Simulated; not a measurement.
# Cl2GaH5OSi: two geometries relaxed

Aim: relax the geometries before and after the reaction (ligand exchange), and see whether they are two minima and how far apart in energy. Meant to form: Ga1–O5, H10–Cl2; to break: Ga1–Cl2, H10–O5. The start is a guess near the saddle point, from which both ends are pulled out.

Program: an electronic-structure code. Level of theory: RKS PBE/def2-SVP. These are calculated values, not measurements.

**1. The starting structure**

Bond lengths: Ga1–Cl2 2.590 Å, Ga1–H3 1.570 Å, Ga1–Cl4 2.240 Å, Ga1–O5 2.090 Å, O5–Si6 1.680 Å, Si6–H7 1.460 Å, Si6–H8 1.460 Å, Si6–H9 1.460 Å. Angles: Cl2–Ga1–H3 120.0°, Cl2–Ga1–Cl4 120.0°, Cl2–Ga1–O5 71.6°, H3–Ga1–Cl4 120.0°, H3–Ga1–O5 105.6°, Cl4–Ga1–O5 92.7°, Ga1–O5–Si6 125.0°, O5–Si6–H7 109.5°, O5–Si6–H8 109.5°, O5–Si6–H9 109.5°, H7–Si6–H8 109.4°, H7–Si6–H9 109.4°, H8–Si6–H9 109.4°.

Structure file:

```xyz
10

Ga    0.0000    0.0000    0.0000
Cl    0.0000    0.0000    2.5900
H     1.3596    0.0000   -0.7850
Cl   -1.9398    0.0000   -1.1200
O    -0.2677   -1.9652    0.6590
Si   -0.9118   -3.2120   -0.2646
H    -0.1135   -4.4200   -0.0771
H    -2.2868   -3.4684    0.1540
H    -0.8956   -2.8327   -1.6744
H    -0.1912   -1.4038    1.8346
```

**2. A restrained relaxation towards end A**

Springs on the bonds that form and break draw the guess towards this end; the thresholds are loose.

input.yaml reads:

```yaml
crystal:
  periodic: [false, false, false]
  atoms:
    - { symbol: Ga, position_ang: [0.0, 0.0, 0.0] }
    - { symbol: Cl, position_ang: [0.0, 0.0, 2.59] }
    - { symbol: H, position_ang: [1.3596, 0.0, -0.785] }
    - { symbol: Cl, position_ang: [-1.9398, 0.0, -1.12] }
    - { symbol: O, position_ang: [-0.2677, -1.9652, 0.659] }
    - { symbol: Si, position_ang: [-0.9118, -3.212, -0.2646] }
    - { symbol: H, position_ang: [-0.1135, -4.42, -0.0771] }
    - { symbol: H, position_ang: [-2.2868, -3.4684, 0.154] }
    - { symbol: H, position_ang: [-0.8956, -2.8327, -1.6744] }
    - { symbol: H, position_ang: [-0.1912, -1.4038, 1.8346] }
basis:
  gaussian: { orbitals: def2-SVP }
hamiltonian:
  xc: pbe
relax:
  f_tol: 0.15
  max_steps: 25
  restrain:
    - { distance: [0, 4], at: 2.99, k: 30.0 }
    - { distance: [9, 1], at: 2.57, k: 30.0 }
    - { distance: [0, 1], at: 2.24, k: 30.0 }
    - { distance: [9, 4], at: 1.01, k: 30.0 }
```

On the command line:

```bash
dft run input.yaml --threads 4 --pin off --max-ram 5120MiB --backend cpu --events-out ev --progress --plain --runs-dir out
```

The log of the run (excerpt; [...] marks lines left out):

```text
Warning: RAYON_NUM_THREADS=4 ignored (pool sized by the plan → 4); use --threads N
[...]
Functional definition: PBE
[...]
1374 factors; their error is unknown
[...]
mean field -87388.91768563 eV, -3211.4834906111 hartree, gradient 3.6e-5 eV, S^2 0.000000; 0 other end points of the search recorded, 0 dependent functions left out
[...]
reference -87388.91772828 eV, -3211.4834921785 hartree; 46, 46 occupied and 79, 79 virtual orbitals, 1374 factors
relax step   1: F+E_penalty+E_count = -87388.91768563 eV  Δ(F+E_penalty+E_count) = +0.000e0 eV  max|allowed force component| = 2.104e0 eV/Å  E_restraint = 29.24592432 eV  max|allowed force component, restraints' pulls added| = 2.984e1 eV/Å  Δτ_max = 0.0000 Å  (28 SCF iters, accepted)
[...]
relax step   7: F+E_penalty+E_count = -87389.61151144 eV  Δ(F+E_penalty+E_count) = -6.130e-2 eV  max|allowed force component| = 1.315e0 eV/Å  E_restraint = 0.01092244 eV  max|allowed force component, restraints' pulls added| = 1.288e0 eV/Å  Δτ_max = 0.1934 Å  (28 SCF iters, accepted)
[...]
relax step   8: F+E_penalty+E_count = -87389.66475243 eV  Δ(F+E_penalty+E_count) = -5.324e-2 eV  max|allowed force component| = 8.623e-1 eV/Å  E_restraint = 0.01505937 eV  max|allowed force component, restraints' pulls added| = 7.208e-1 eV/Å  Δτ_max = 0.2000 Å  (33 SCF iters, accepted)
  distance Ga 0 - O 4 = 2.9755 Å
  distance H 9 - Cl 1 = 2.5686 Å
  distance Ga 0 - Cl 1 = 2.2250 Å
  distance H 9 - O 4 = 0.9862 Å
[...]
1374 factors; their error is unknown
```

**3. More of the same log: pulled along the bonds that form and break, towards end A**

The log, continued:

```text
mean field -87389.73874362 eV, -3211.5136639356 hartree, gradient 1.8e-5 eV, S^2 0.000000; 0 other end points of the search recorded, 0 dependent functions left out
the calculation of the forces begins
reference -87389.73878851 eV, -3211.5136655854 hartree; 46, 46 occupied and 79, 79 virtual orbitals, 1374 factors
relax step   9: F+E_penalty+E_count = -87389.73874362 eV  Δ(F+E_penalty+E_count) = -7.399e-2 eV  max|allowed force component| = 7.708e-1 eV/Å  E_restraint = 0.01599948 eV  max|allowed force component, restraints' pulls added| = 1.528e-1 eV/Å  Δτ_max = 0.1985 Å  (28 SCF iters, accepted)
  distance Ga 0 - O 4 = 2.9723 Å
  distance H 9 - Cl 1 = 2.5714 Å
  distance Ga 0 - Cl 1 = 2.2213 Å
  distance H 9 - O 4 = 0.9899 Å
these checks for a lower state are left out or cut short: starts, cluster_reference, orbital_swaps, neighbouring_geometries, increment
1374 factors; their error is unknown
mean field -87389.75205041 eV, -3211.5141529513 hartree, gradient 1.2e-5 eV, S^2 0.000000; 0 other end points of the search recorded, 0 dependent functions left out
the calculation of the forces begins
reference -87389.75209556 eV, -3211.5141546105 hartree; 46, 46 occupied and 79, 79 virtual orbitals, 1374 factors
relax step  10: F+E_penalty+E_count = -87389.75205041 eV  Δ(F+E_penalty+E_count) = -1.331e-2 eV  max|allowed force component| = 7.163e-1 eV/Å  E_restraint = 0.01423599 eV  max|allowed force component, restraints' pulls added| = 4.143e-2 eV/Å  Δτ_max = 0.1526 Å  (28 SCF iters, accepted)
  distance Ga 0 - O 4 = 2.9727 Å
  distance H 9 - Cl 1 = 2.5709 Å
  distance Ga 0 - Cl 1 = 2.2224 Å
  distance H 9 - O 4 = 0.9916 Å
these checks for a lower state are left out or cut short: starts, cluster_reference, orbital_swaps, neighbouring_geometries, increment
1374 factors; their error is unknown
mean field -87389.72428396 eV, -3211.5131325529 hartree, gradient 5.8e-6 eV, S^2 0.000000; 0 other end points of the search recorded, 0 dependent functions left out
the calculation of the forces begins
reference -87389.72432939 eV, -3211.5131342224 hartree; 46, 46 occupied and 79, 79 virtual orbitals, 1374 factors
relax step  11: F+E_penalty+E_count = -87389.72428396 eV  Δ(F+E_penalty+E_count) = +2.777e-2 eV  max|allowed force component| = 1.323e0 eV/Å  E_restraint = 0.00713775 eV  max|allowed force component, restraints' pulls added| = 1.223e0 eV/Å  Δτ_max = 0.1827 Å  (28 SCF iters, rejected (line search))
  distance Ga 0 - O 4 = 2.9801 Å
  distance H 9 - Cl 1 = 2.5877 Å
  distance Ga 0 - Cl 1 = 2.2322 Å
  distance H 9 - O 4 = 1.0121 Å
these checks for a lower state are left out or cut short: starts, cluster_reference, orbital_swaps, neighbouring_geometries, increment
1374 factors; their error is unknown
mean field evaluation 96: about -87389.7528 eV, gradient 9.6e-2 eV
mean field -87389.75287032 eV, -3211.5141830821 hartree, gradient 1.3e-5 eV, S^2 0.000000; 0 other end points of the search recorded, 0 dependent functions left out
the calculation of the forces begins
reference -87389.75291556 eV, -3211.5141847447 hartree; 46, 46 occupied and 79, 79 virtual orbitals, 1374 factors
relax step  12: F+E_penalty+E_count = -87389.75287032 eV  Δ(F+E_penalty+E_count) = -8.199e-4 eV  max|allowed force component| = 6.688e-1 eV/Å  E_restraint = 0.01163808 eV  max|allowed force component, restraints' pulls added| = 2.268e-1 eV/Å  Δτ_max = 0.0881 Å  (29 SCF iters, accepted)
  distance Ga 0 - O 4 = 2.9729 Å
  distance H 9 - Cl 1 = 2.5658 Å
  distance Ga 0 - Cl 1 = 2.2248 Å
  distance H 9 - O 4 = 0.9946 Å
these checks for a lower state are left out or cut short: starts, cluster_reference, orbital_swaps, neighbouring_geometries, increment
1374 factors; their error is unknown
mean field -87389.75228404 eV, -3211.5141615369 hartree, gradient 1.4e-5 eV, S^2 0.000000; 0 other end points of the search recorded, 0 dependent functions left out
the calculation of the forces begins
reference -87389.75232934 eV, -3211.5141632014 hartree; 46, 46 occupied and 79, 79 virtual orbitals, 1374 factors
relax step  13: F+E_penalty+E_count = -87389.75228404 eV  Δ(F+E_penalty+E_count) = +5.863e-4 eV  max|allowed force component| = 7.372e-1 eV/Å  E_restraint = 0.00812004 eV  max|allowed force component, restraints' pulls added| = 4.174e-1 eV/Å  Δτ_max = 0.0881 Å  (28 SCF iters, accepted)
  distance Ga 0 - O 4 = 2.9756 Å
  distance H 9 - Cl 1 = 2.5703 Å
  distance Ga 0 - Cl 1 = 2.2260 Å
  distance H 9 - O 4 = 0.9983 Å
these checks for a lower state are left out or cut short: starts, cluster_reference, orbital_swaps, neighbouring_geometries, increment
1374 factors; their error is unknown
mean field -87389.76523218 eV, -3211.5146373723 hartree, gradient 1.5e-5 eV, S^2 0.000000; 0 other end points of the search recorded, 0 dependent functions left out
the calculation of the forces begins
reference -87389.76527729 eV, -3211.5146390300 hartree; 46, 46 occupied and 79, 79 virtual orbitals, 1374 factors
relax step  14: F+E_penalty+E_count = -87389.76523218 eV  Δ(F+E_penalty+E_count) = -1.295e-2 eV  max|allowed force component| = 6.188e-1 eV/Å  E_restraint = 0.01386898 eV  max|allowed force component, restraints' pulls added| = 6.443e-2 eV/Å  Δτ_max = 0.0932 Å  (28 SCF iters, accepted)
  distance Ga 0 - O 4 = 2.9735 Å
  distance H 9 - Cl 1 = 2.5705 Å
  distance Ga 0 - Cl 1 = 2.2232 Å
  distance H 9 - O 4 = 0.9907 Å
1374 factors; their error is unknown
mean field evaluation 128: about -87389.7652 eV, gradient 1.5e-2 eV
mean field -87389.76523218 eV, -3211.5146373723 hartree, gradient 1.5e-5 eV, S^2 0.000000; 1 other end points of the search recorded, 0 dependent functions left out
the calculation of the forces begins
reference -87389.76527729 eV, -3211.5146390300 hartree; 46, 46 occupied and 79, 79 virtual orbitals, 1374 factors
Total energy: -87389.76527729 eV, -3211.5146390300 hartree
Atom 0 at     0.050753     0.535350     0.070424 Å, force    -0.068782    -0.520952     0.556216 eV/Å
Atom 1 at    -0.324162     0.317697     2.250974 Å, force     0.084125     0.058698    -0.476049 eV/Å
Atom 2 at     1.476304     0.848080    -0.470598 Å, force    -0.002839     0.002398    -0.003475 eV/Å
Atom 3 at    -1.741024     0.509170    -1.128238 Å, force    -0.004887     0.005203    -0.001054 eV/Å
Atom 4 at     0.141378    -2.405944     0.497358 Å, force    -0.111252     0.618757     0.402184 eV/Å
Atom 5 at    -0.965577    -3.509942    -0.170932 Å, force     0.004125     0.013765    -0.001092 eV/Å
Atom 6 at    -0.523018    -4.923888     0.088404 Å, force     0.004621    -0.000359     0.015931 eV/Å
Atom 7 at    -2.340488    -3.315411     0.406966 Å, force    -0.006124     0.007602    -0.000350 eV/Å
Atom 8 at    -0.970007    -3.258018    -1.647434 Å, force     0.004283    -0.004032    -0.009542 eV/Å
Atom 9 at    -0.050957    -2.099193     1.419576 Å, force     0.096731    -0.181081    -0.482769 eV/Å
Dipole moment:     0.141326    -0.102389    -0.018232 e Å
```

Run time: 23 s. Hardware: 4 threads of Arm Neoverse V1, shared host; peak memory 0.2 GiB.

Relaxation path:

```csv
step,energy from step 1 (eV),largest force component (eV/Å)
1,0.0000,2.1040
2,0.0056,3.4443
3,-0.0511,1.9492
4,-0.0436,1.8438
5,-0.3493,2.0613
6,-0.6325,0.8056
7,-0.6938,1.3155
8,-0.7471,0.8623
9,-0.8211,0.7708
10,-0.8344,0.7163
11x,-0.8066,1.3226
12,-0.8352,0.6688
13,-0.8346,0.7372
14,-0.8475,0.6188
```

Step 1 is the start. 1 step was tried and not accepted (marked x). Energies and forces in the table leave out the springs, which the log lists apart; the run stops on the force with the springs' pull added.

After: Bond lengths: Ga1–Cl2 2.223 Å, Ga1–H3 1.557 Å, Ga1–Cl4 2.156 Å, O5–Si6 1.700 Å, Si6–H7 1.504 Å, Si6–H8 1.504 Å, Si6–H9 1.498 Å, O5–H10 0.991 Å. Angles: Cl2–Ga1–H3 121.0°, Cl2–Ga1–Cl4 113.8°, H3–Ga1–Cl4 124.8°, O5–Si6–H7 110.6°, O5–Si6–H8 111.1°, O5–Si6–H9 106.3°, H7–Si6–H8 108.9°, H7–Si6–H9 109.2°, H8–Si6–H9 110.8°, Si6–O5–H10 116.1°.

Pairs that crossed the distance rule for bonds on the way: came closer O5–H10; moved apart Ga1–O5.

**4. End point A**

It starts where the restrained run ended.

input.yaml reads:

```yaml
crystal:
  periodic: [false, false, false]
  atoms:
    - { symbol: Ga, position_ang: [0.050753, 0.53535, 0.070424] }
    - { symbol: Cl, position_ang: [-0.324162, 0.317697, 2.250974] }
    - { symbol: H, position_ang: [1.476304, 0.84808, -0.470598] }
    - { symbol: Cl, position_ang: [-1.741024, 0.50917, -1.128238] }
    - { symbol: O, position_ang: [0.141378, -2.405944, 0.497358] }
    - { symbol: Si, position_ang: [-0.965577, -3.509942, -0.170932] }
    - { symbol: H, position_ang: [-0.523018, -4.923888, 0.088404] }
    - { symbol: H, position_ang: [-2.340488, -3.315411, 0.406966] }
    - { symbol: H, position_ang: [-0.970007, -3.258018, -1.647434] }
    - { symbol: H, position_ang: [-0.050957, -2.099193, 1.419576] }
basis:
  gaussian: { orbitals: def2-SVP }
hamiltonian:
  xc: pbe
relax:
  f_tol: 0.03
  max_steps: 50
```

On the command line:

```bash
dft run input.yaml --threads 4 --pin off --max-ram 5120MiB --backend cpu --events-out ev --progress --plain --runs-dir out
```

The log of the run (excerpt; [...] marks lines left out):

```text
Warning: RAYON_NUM_THREADS=4 ignored (pool sized by the plan → 4); use --threads N
[...]
[... 1 set-up line as earlier in the session ...]
[...]
1374 factors; their error is unknown
[...]
mean field -87389.76519079 eV, -3211.5146358513 hartree, gradient 2.0e-5 eV, S^2 0.000000; 0 other end points of the search recorded, 0 dependent functions left out
[...]
reference -87389.76523669 eV, -3211.5146375380 hartree; 46, 46 occupied and 79, 79 virtual orbitals, 1374 factors
relax step   1: F+E_penalty+E_count = -87389.76519079 eV  Δ(F+E_penalty+E_count) = +0.000e0 eV  max|allowed force component| = 6.188e-1 eV/Å  Δτ_max = 0.0000 Å  (28 SCF iters, accepted)
[...]
relax step   3: F+E_penalty+E_count = -87390.12300611 eV  Δ(F+E_penalty+E_count) = -1.641e-1 eV  max|allowed force component| = 5.284e-1 eV/Å  Δτ_max = 0.1947 Å  (29 SCF iters, accepted)
[...]
Total energy: -87390.25121417 eV, -3211.5324968809 hartree
Atom 0 at     0.000913     0.008696     0.148175 Å, force    -0.002008     0.011380    -0.022620 eV/Å
Atom 1 at    -0.160064     0.365626     2.321525 Å, force    -0.008599    -0.001683     0.009919 eV/Å
Atom 2 at     1.321015     0.372566    -0.602750 Å, force    -0.009323    -0.004966    -0.002851 eV/Å
Atom 3 at    -1.924064     0.054239    -0.909432 Å, force     0.021215    -0.000207     0.014181 eV/Å
Atom 4 at     0.030835    -2.062296     0.524892 Å, force    -0.023364    -0.020714     0.025864 eV/Å
Atom 5 at    -0.959111    -3.259432    -0.268278 Å, force     0.000779    -0.006244     0.000103 eV/Å
Atom 6 at    -0.431391    -4.586158     0.196797 Å, force    -0.011667     0.022995    -0.010022 eV/Å
Atom 7 at    -2.396165    -3.104540     0.121108 Å, force     0.025195    -0.004911    -0.008850 eV/Å
Atom 8 at    -0.711583    -3.049558    -1.724726 Å, force    -0.004146    -0.003628     0.020423 eV/Å
Atom 9 at    -0.017184    -2.041242     1.509188 Å, force     0.011919     0.007977    -0.026147 eV/Å
Dipole moment:     0.136391    -0.813685    -0.045123 e Å
```

It took 19 s on 4 threads of Arm Neoverse V1, shared host; peak memory 0.2 GiB.

The steps of the relaxation:

| step | energy from step 1 (eV) | largest force component (eV/Å) |
| --- | --- | --- |
| 1 | 0.0000 | 0.6188 |
| 2 | -0.1937 | 0.5992 |
| 3 | -0.3578 | 0.5284 |
| 4 | -0.3913 | 1.0041 |
| 5 | -0.4629 | 0.3189 |
| 6x | -0.4599 | 0.2158 |
| 7 | -0.4760 | 0.0772 |
| 8 | -0.4814 | 0.0883 |
| 9 | -0.4838 | 0.0874 |
| 10 | -0.4854 | 0.0504 |
| 11 | -0.4860 | 0.0261 |

Step 1 is the start. 1 step was tried and not accepted (marked x).

After: Bond lengths: Ga1–Cl2 2.208 Å, Ga1–H3 1.562 Å, Ga1–Cl4 2.197 Å, Ga1–O5 2.105 Å, O5–Si6 1.744 Å, Si6–H7 1.502 Å, Si6–H8 1.497 Å, Si6–H9 1.492 Å, O5–H10 0.986 Å. Angles (14 of 15 angles, heavy atoms first): Cl2–Ga1–Cl4 114.0°, Cl2–Ga1–O5 89.1°, Cl4–Ga1–O5 96.8°, Ga1–O5–Si6 125.9°, Cl2–Ga1–H3 119.8°, H3–Ga1–Cl4 120.3°, H3–Ga1–O5 107.7°, Ga1–O5–H10 99.0°, Si6–O5–H10 116.2°, O5–Si6–H7 105.4°, O5–Si6–H8 110.8°, O5–Si6–H9 104.7°, H7–Si6–H8 110.4°, H7–Si6–H9 111.6°.

Pairs that crossed the distance rule for bonds on the way: came closer Ga1–O5.

(Part 1 of 2 ends here.)
